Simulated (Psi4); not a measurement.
# CH3BFN (SMILES BN=CF) at HF/aug-cc-pVDZ, part 2 of 2

Psi4 1.11.

## Step 3: The doublet anion: energy and forces at UHF/aug-cc-pVDZ

Input file job.json:

```json
{
  "schema_name": "qcschema_input",
  "schema_version": 1,
  "molecule": {
    "schema_name": "qcschema_molecule",
    "schema_version": 2,
    "symbols": ["B", "N", "C", "F", "H", "H", "H"],
    "geometry": [-0.9080134, 2.05942353, 1.07884464, 0.03514891, -0.0158737, -0.12566679, 0.88212415, -1.90276523, -1.15594547, 1.39820836, -4.0288961, 0.11470638, 0.53743811, 3.58499943, 1.90843441, -3.14885064, 2.29450546, 1.2468413, 1.31940678, -2.12027271, -3.1539529],
    "molecular_charge": -1,
    "molecular_multiplicity": 2,
    "fix_symmetry": "c1",
    "fix_com": true,
    "fix_orientation": true
  },
  "driver": "gradient",
  "model": {
    "method": "scf",
    "basis": "aug-cc-pVDZ"
  },
  "keywords": {
    "reference": "uhf",
    "puream": true,
    "e_convergence": 1e-09,
    "d_convergence": 1e-08,
    "scf_type": "pk",
    "maxiter": 100,
    "scf_properties": ["DIPOLE", "LOWDIN_CHARGES", "MULLIKEN_CHARGES"]
  }
}
```

Started as:

```sh
$ psi4 --qcschema job.json -n 1 --memory 1600MB
```

stdout:

```text
Psi4 1.11 release

gradient() will perform analytic gradient computation.

   => Loading Basis Set <=

    Name: AUG-CC-PVDZ
    Role: ORBITAL
    Keyword: BASIS

         ---------------------------------------------------------
                                   SCF
                              UHF Reference
                        1 Threads,   1525 MiB Core
         ---------------------------------------------------------

  ==> Geometry <==

    Molecular point group: c1
    Full point group: C1

    Geometry (in Bohr), charge = -1, multiplicity = 2:

       Center              X                  Y                   Z               Mass
    ------------   -----------------  -----------------  -----------------  -----------------
         B           -0.908013400000     2.059423530000     1.078844640000    11.009305360000
         N            0.035148910000    -0.015873700000    -0.125666790000    14.003074004430
         C            0.882124150000    -1.902765230000    -1.155945470000    12.000000000000
         F            1.398208360000    -4.028896100000     0.114706380000    18.998403162730
         H            0.537438110000     3.584999430000     1.908434410000     1.007825032230
         H           -3.148850640000     2.294505460000     1.246841300000     1.007825032230
         H            1.319406780000    -2.120272710000    -3.153952900000     1.007825032230

  Running in c1 symmetry.

  Rotational constants: A =      1.36987  B =      0.12101  C =      0.11454 [cm^-1]
  Rotational constants: A =  41067.74623  B =   3627.82193  C =   3433.68417 [MHz]
  Nuclear repulsion =  101.277013881604091

  Charge       = -1
  Multiplicity = 2
  Electrons    = 31
  Nalpha       = 16
  Nbeta        = 15

  ==> Algorithm <==

  SCF Algorithm Type is PK.
  DIIS enabled.
  MOM disabled.
  Fractional occupation disabled.
  Guess Type is SAD.
  Energy threshold   = 1.00e-09
  Density threshold  = 1.00e-08
  Integral threshold = 1.00e-12

  ==> Primary Basis <==

  Basis Set: AUG-CC-PVDZ
    Blend: AUG-CC-PVDZ
    Number of shells: 51
    Number of basis functions: 119
    Number of Cartesian functions: 127
    Spherical Harmonics?: true
    Max angular momentum: 2

  ==> Integral Setup <==

  Using in-core PK algorithm.
   Calculation information:
      Number of atoms:                   7
      Number of AO shells:              51
      Number of primitives:            121
      Number of atomic orbitals:       127
      Number of basis functions:       119

      Integral cutoff                 1.00e-12
      Number of threads:                 1

  Performing in-core PK
  Using 50986740 doubles for integral storage.
  We computed 865936 shell quartets total.
  Whereas there are 879801 unique shell quartets.

  ==> DiskJK: Disk-Based J/K Matrices <==

    J tasked:                  Yes
    K tasked:                  Yes
    wK tasked:                  No
    Memory [MiB]:             1144
    Schwarz Cutoff:          1E-12

  Minimum eigenvalue in the overlap matrix is 1.3641837315E-04.
  Reciprocal condition number of the overlap matrix is 1.5420555050E-05.
    Using symmetric orthogonalization.

  ==> Pre-Iterations <==

  SCF Guess: Superposition of Atomic Densities via on-the-fly atomic UHF (no occupation information).

   -------------------------
    Irrep   Nso     Nmo
   -------------------------
     A        119     119
   -------------------------
    Total     119     119
   -------------------------

  ==> Iterations <==

                        Total Energy        Delta E     RMS |[F,P]|

   @UHF iter SAD:  -217.20870544651686   -2.17209e+02   0.00000e+00
   @UHF iter   1:  -217.90901228647868   -7.00307e-01   5.17030e-03 ADIIS/DIIS
   @UHF iter   2:  -217.97857789944354   -6.95656e-02   4.97448e-03 ADIIS/DIIS
   @UHF iter   3:  -218.15610231700248   -1.77524e-01   6.33825e-04 ADIIS/DIIS
   @UHF iter   4:  -218.16648950151239   -1.03872e-02   3.72070e-04 ADIIS/DIIS
   @UHF iter   5:  -218.17238363621152   -5.89413e-03   2.10131e-04 ADIIS/DIIS
   @UHF iter   6:  -218.17575238628584   -3.36875e-03   1.10567e-04 ADIIS/DIIS
   @UHF iter   7:  -218.17708124124559   -1.32885e-03   4.97543e-05 DIIS
   @UHF iter   8:  -218.17750063290967   -4.19392e-04   3.32839e-05 DIIS
   @UHF iter   9:  -218.17770216482319   -2.01532e-04   1.54939e-05 DIIS
   @UHF iter  10:  -218.17775187750067   -4.97127e-05   9.31745e-06 DIIS
   @UHF iter  11:  -218.17777249359568   -2.06161e-05   5.59519e-06 DIIS
   @UHF iter  12:  -218.17777814015250   -5.64656e-06   2.50515e-06 DIIS
   @UHF iter  13:  -218.17777925189716   -1.11174e-06   1.15924e-06 DIIS
   @UHF iter  14:  -218.17777936557712   -1.13680e-07   9.32038e-07 DIIS
   @UHF iter  15:  -218.17777944444910   -7.88720e-08   5.51622e-07 DIIS
   @UHF iter  16:  -218.17777947488366   -3.04346e-08   3.89783e-07 DIIS
   @UHF iter  17:  -218.17777948446101   -9.57735e-09   3.31766e-07 DIIS
   @UHF iter  18:  -218.17777949237467   -7.91366e-09   2.84314e-07 DIIS
   @UHF iter  19:  -218.17777950102209   -8.64742e-09   2.30022e-07 DIIS
   @UHF iter  20:  -218.17777951227282   -1.12507e-08   1.32085e-07 DIIS
   @UHF iter  21:  -218.17777951594465   -3.67183e-09   5.25120e-08 DIIS
   @UHF iter  22:  -218.17777951626277   -3.18124e-10   2.15357e-08 DIIS
   @UHF iter  23:  -218.17777951631112   -4.83453e-11   9.95544e-09 DIIS
  Energy and wave function converged.

  ==> Post-Iterations <==

   @Spin Contamination Metric:   4.270289651E-04
   @S^2 Expected:                7.500000000E-01
   @S^2 Observed:                7.504270290E-01
   @S   Expected:                5.000000000E-01
   @S   Observed:                5.000000000E-01

    Orbital Energies [Eh]
    ---------------------

    Alpha Occupied:

       1A    -26.217374     2A    -15.459712     3A    -11.273678
       4A     -7.505332     5A     -1.533744     6A     -1.126066
       7A     -0.794165     8A     -0.682992     9A     -0.636807
      10A     -0.590621    11A     -0.510339    12A     -0.472337
      13A     -0.435928    14A     -0.323784    15A     -0.309462
      16A      0.029145

    Alpha Virtual:

      17A      0.127841    18A      0.133161    19A      0.135531
      20A      0.157957    21A      0.195240    22A      0.196263
      23A      0.201246    24A      0.222709    25A      0.245304
      26A      0.250074    27A      0.280112    28A      0.291170
      29A      0.326614    30A      0.341691    31A      0.351878
      32A      0.358653    33A      0.366043    34A      0.390479
      35A      0.410328    36A      0.422236    37A      0.428007
      38A      0.459765    39A      0.468079    40A      0.490472
      41A      0.498600    42A      0.541325    43A      0.548595
      44A      0.551970    45A      0.585940    46A      0.595253
      47A      0.598945    48A      0.634887    49A      0.639371
      50A      0.641024    51A      0.645541    52A      0.689749
      53A      0.709669    54A      0.715144    55A      0.744642
      56A      0.750688    57A      0.762183    58A      0.808305
      59A      0.814981    60A      0.831499    61A      0.869450
      62A      0.884482    63A      0.900017    64A      0.957461
      65A      0.992521    66A      0.998738    67A      1.027289
      68A      1.092145    69A      1.186273    70A      1.224745
      71A      1.253820    72A      1.267097    73A      1.315752
      74A      1.340703    75A      1.349721    76A      1.523135
      77A      1.581935    78A      1.593189    79A      1.599993
      80A      1.605217    81A      1.628566    82A      1.672400
      83A      1.740657    84A      1.747589    85A      1.786019
      86A      1.826195    87A      1.854226    88A      1.874564
      89A      1.900688    90A      1.975003    91A      2.059462
      92A      2.100261    93A      2.162999    94A      2.210711
      95A      2.237685    96A      2.243065    97A      2.253193
      98A      2.350649    99A      2.381734   100A      2.384684
     101A      2.478530   102A      2.522590   103A      2.583853
     104A      2.776565   105A      2.790394   106A      2.833388
     107A      2.905554   108A      2.910470   109A      3.118497
     110A      3.258261   111A      3.435680   112A      3.513574
     113A      3.755160   114A      4.146894   115A      5.067179
     116A      5.094823   117A      5.111836   118A      5.179424
     119A      5.230943

    Beta Occupied:

       1A    -26.217364     2A    -15.460549     3A    -11.272371
       4A     -7.505008     5A     -1.533635     6A     -1.126800
       7A     -0.792835     8A     -0.682297     9A     -0.635169
      10A     -0.589867    11A     -0.509188    12A     -0.471951
      13A     -0.437203    14A     -0.325385    15A     -0.309974

    Beta Virtual:

      16A      0.129118    17A      0.141349    18A      0.143356
      19A      0.156218    20A      0.184784    21A      0.201106
      22A      0.208057    23A      0.224624    24A      0.234004
      25A      0.251928    26A      0.259139    27A      0.295429
      28A      0.295553    29A      0.331430    30A      0.347759
      31A      0.358930    32A      0.362941    33A      0.369556
      34A      0.395876    35A      0.413364    36A      0.426417
      37A      0.432670    38A      0.460692    39A      0.471206
      40A      0.495065    41A      0.501638    42A      0.544833
      43A      0.552406    44A      0.555909    45A      0.587409
      46A      0.598974    47A      0.601342    48A      0.636202
      49A      0.641528    50A      0.643783    51A      0.647445
      52A      0.692948    53A      0.711525    54A      0.716195
      55A      0.745909    56A      0.755716    57A      0.764278
      58A      0.810920    59A      0.816825    60A      0.833200
      61A      0.872461    62A      0.885781    63A      0.902322
      64A      0.959769    65A      0.993934    66A      0.999586
      67A      1.028847    68A      1.092854    69A      1.187121
      70A      1.225851    71A      1.254646    72A      1.267665
      73A      1.316960    74A      1.341423    75A      1.350824
      76A      1.523541    77A      1.583344    78A      1.594279
      79A      1.600666    80A      1.605221    81A      1.629226
      82A      1.673255    83A      1.741279    84A      1.747099
      85A      1.786786    86A      1.826767    87A      1.854599
      88A      1.874522    89A      1.901288    90A      1.975711
      91A      2.059885    92A      2.100705    93A      2.163104
      94A      2.211387    95A      2.237626    96A      2.243837
      97A      2.253763    98A      2.351188    99A      2.382176
     100A      2.385527   101A      2.478790   102A      2.523032
     103A      2.583900   104A      2.775149   105A      2.789711
     106A      2.833596   107A      2.905339   108A      2.910882
     109A      3.118593   110A      3.257873   111A      3.436074
     112A      3.513611   113A      3.755425   114A      4.147070
     115A      5.067302   116A      5.094882   117A      5.111865
     118A      5.179351   119A      5.230955

    Final Occupation by Irrep:
              A
    DOCC [    15 ]
    SOCC [     1 ]
    NA   [    16 ]
    NB   [    15 ]

  @UHF Final Energy:  -218.17777951631112

   => Energetics <=

    Nuclear Repulsion Energy =            101.2770138816040912
    One-Electron Energy =                -503.1967964317614133
    Two-Electron Energy =                 183.7420030338462027
    Total Energy =                       -218.1777795163111193

  UHF NO Occupations:
  HONO-2 :   14  A 1.9999290
  HONO-1 :   15  A 1.9998924
  HONO-0 :   16  A 1.0000000
  LUNO+0 :   17  A 0.0001076
  LUNO+1 :   18  A 0.0000710
  LUNO+2 :   19  A 0.0000210
  LUNO+3 :   20  A 0.0000053

Computation Completed

Properties will be evaluated at   0.000000,   0.000000,   0.000000 [a0]

Properties computed using the SCF density matrix

 Multipole Moments:

 ------------------------------------------------------------------------------------
     Multipole            Electronic (a.u.)      Nuclear  (a.u.)        Total (a.u.)
 ------------------------------------------------------------------------------------

 L = 1.  Multiply by 2.5417464519 to convert [e a0] to [Debye]
 Dipole X            :        -13.5615221           12.2905898           -1.2709323
 Dipole Y            :         35.1109744          -33.7314223            1.3795520
 Dipole Z            :          5.7065660           -1.3874369            4.3191291
 Magnitude           :                                                    4.7088543

 ------------------------------------------------------------------------------------
  Mulliken Charges: (a.u.)
   Center  Symbol    Alpha    Beta     Spin     Total
       1     B     2.38752  2.69213 -0.30461 -0.07965
       2     N     4.08993  3.70943  0.38050 -0.79936
       3     C     0.38634  2.42854 -2.04220  3.18512
       4     F     4.83684  4.77970  0.05715 -0.61654
       5     H     0.58581  0.41208  0.17373  0.00211
       6     H     0.58601  0.41211  0.17390  0.00188
       7     H     3.12754  0.56601  2.56153 -2.69355

   Total alpha = 16.00000, Total beta = 15.00000, Total charge = -1.00000

  Lowdin Charges: (a.u.)
   Center  Symbol    Alpha    Beta     Spin     Total
       1     B     2.57281  2.44465  0.12817 -0.01746
       2     N     3.52170  3.52564 -0.00394 -0.04734
       3     C     3.11892  3.00011  0.11881 -0.11903
       4     F     4.48563  4.48026  0.00538  0.03411
       5     H     0.58369  0.53236  0.05133 -0.11605
       6     H     0.58368  0.53237  0.05131 -0.11605
       7     H     1.13356  0.48462  0.64895 -0.61818

  Total alpha = 16.00000, Total beta = 15.00000, Total charge = -1.00000

	total time  =          7 seconds =       0.12 minutes

         ------------------------------------------------------------
                                   SCF GRAD
         ------------------------------------------------------------

  ==> Geometry <==

    Molecular point group: c1
    Full point group: C1

    Geometry (in Bohr), charge = -1, multiplicity = 2:

       Center              X                  Y                   Z               Mass
    ------------   -----------------  -----------------  -----------------  -----------------
         B           -0.908013400000     2.059423530000     1.078844640000    11.009305360000
         N            0.035148910000    -0.015873700000    -0.125666790000    14.003074004430
         C            0.882124150000    -1.902765230000    -1.155945470000    12.000000000000
         F            1.398208360000    -4.028896100000     0.114706380000    18.998403162730
         H            0.537438110000     3.584999430000     1.908434410000     1.007825032230
         H           -3.148850640000     2.294505460000     1.246841300000     1.007825032230
         H            1.319406780000    -2.120272710000    -3.153952900000     1.007825032230

  Nuclear repulsion =  101.277013881604091

  ==> Basis Set <==

  Basis Set: AUG-CC-PVDZ
    Blend: AUG-CC-PVDZ
    Number of shells: 51
    Number of basis functions: 119
    Number of Cartesian functions: 127
    Spherical Harmonics?: true
    Max angular momentum: 2

  ==> DirectJKGrad: Integral-Direct SCF Gradients <==

    Gradient:                    1
    J tasked:                  Yes
    K tasked:                  Yes
    wK tasked:                  No
    Integrals threads:           1
    Schwarz Cutoff:          1E-12

  -Total Gradient:
     Atom            X                  Y                   Z
    ------   -----------------  -----------------  -----------------
       1        0.001020412175    -0.003992197675     0.002037720972
       2       -0.007938649209     0.020746559211     0.003789140467
       3        0.002380914842    -0.008879151607     0.003727932123
       4        0.001919372504    -0.005073684253    -0.000736601700
       5       -0.000051612186    -0.001694157648    -0.002163542898
       6        0.001741867139    -0.001063705286    -0.001816217547
       7        0.000927694735    -0.000043662744    -0.004838431416

	total time  =          5 seconds =       0.08 minutes

    Psi4 run time: 0:00:12.40
```

The result, in JSON:

```text
{
 "driver": "gradient",
 "model": {
  "method": "scf",
  "basis": "aug-cc-pVDZ"
 },
 "success": true,
 "return_result": [0.0010204121748235845, -0.003992197674707959, 0.002037720971755544, -0.007938649208512394, 0.020746559211132276, 0.003789140466669491, 0.002380914842194215, -0.00887915160710323, 0.003727932122686739, 0.0019193725035798886, -0.005073684253365018, -0.0007366016996831759, -5.16121861042218e-05, -0.0016941576481930842, -0.0021635428978575844, 0.0017418671389060059, -0.0010637052860738988, -0.0018162175474502398, 0.0009276947353724571, -4.366274381455322e-05, -0.004838431416238659],
 "properties": {
  "calcinfo_nbasis": 119,
  "calcinfo_nmo": 119,
  "calcinfo_nalpha": 16,
  "calcinfo_nbeta": 15,
  "calcinfo_natom": 7,
  "nuclear_repulsion_energy": 101.27701388160409,
  "return_energy": -218.17777951631112,
  "return_gradient": [0.0010204121748235845, -0.003992197674707959, 0.002037720971755544, -0.007938649208512394, 0.020746559211132276, 0.003789140466669491, 0.002380914842194215, -0.00887915160710323, 0.003727932122686739, 0.0019193725035798886, -0.005073684253365018, -0.0007366016996831759, -5.16121861042218e-05, -0.0016941576481930842, -0.0021635428978575844, 0.0017418671389060059, -0.0010637052860738988, -0.0018162175474502398, 0.0009276947353724571, -4.366274381455322e-05, -0.004838431416238659],
  "scf_one_electron_energy": -503.1967964317614,
  "scf_two_electron_energy": 183.7420030338462,
  "scf_dipole_moment": [-1.270932335326302, 1.379552005650055, 4.319129081711012],
  "scf_total_energy": -218.17777951631112,
  "scf_total_gradient": [0.0010204121748235845, -0.003992197674707959, 0.002037720971755544, -0.007938649208512394, 0.020746559211132276, 0.003789140466669491, 0.002380914842194215, -0.00887915160710323, 0.003727932122686739, 0.0019193725035798886, -0.005073684253365018, -0.0007366016996831759, -5.16121861042218e-05, -0.0016941576481930842, -0.0021635428978575844, 0.0017418671389060059, -0.0010637052860738988, -0.0018162175474502398, 0.0009276947353724571, -4.366274381455322e-05, -0.004838431416238659],
  "scf_iterations": 23
 }
}
```

Wall time 14 s (1 thread of Intel Xeon 6975P-C (Granite Rapids), shared host); peak memory 0.58 GiB.

## Step 4: What came out

What follows sums up all 2 parts.

At HF/aug-cc-pVDZ:

```
                                         quantity          value
                     singlet CH3BFN: total energy  -218.20900 Eh
                    singlet CH3BFN: dipole moment         1.66 D
                      singlet CH3BFN: HOMO energy      -11.71 eV
                      singlet CH3BFN: LUMO energy        0.90 eV
                    singlet CH3BFN: HOMO–LUMO gap       12.61 eV
                      doublet anion: total energy  -218.17778 Eh
doublet anion: HOMO energy (highest over α and β)        0.79 eV
 doublet anion: LUMO energy (lowest over α and β)        3.48 eV
                              doublet anion: ⟨S²⟩          0.750
          doublet anion: largest force on an atom     1.159 eV/Å
vertical electron affinity (to the doublet anion)      -0.850 eV
```

What this shows: The anion lies 0.85 eV (82.0 kJ/mol) above the neutral: the electron isn't bound at this level, and such a value depends on the basis. Hartree–Fock misses the correlation that binds many anions. The HOMO (doublet anion) lies at positive energy, 0.79 eV: the electron is unbound at this level or held by a compact basis; values depend on the basis.
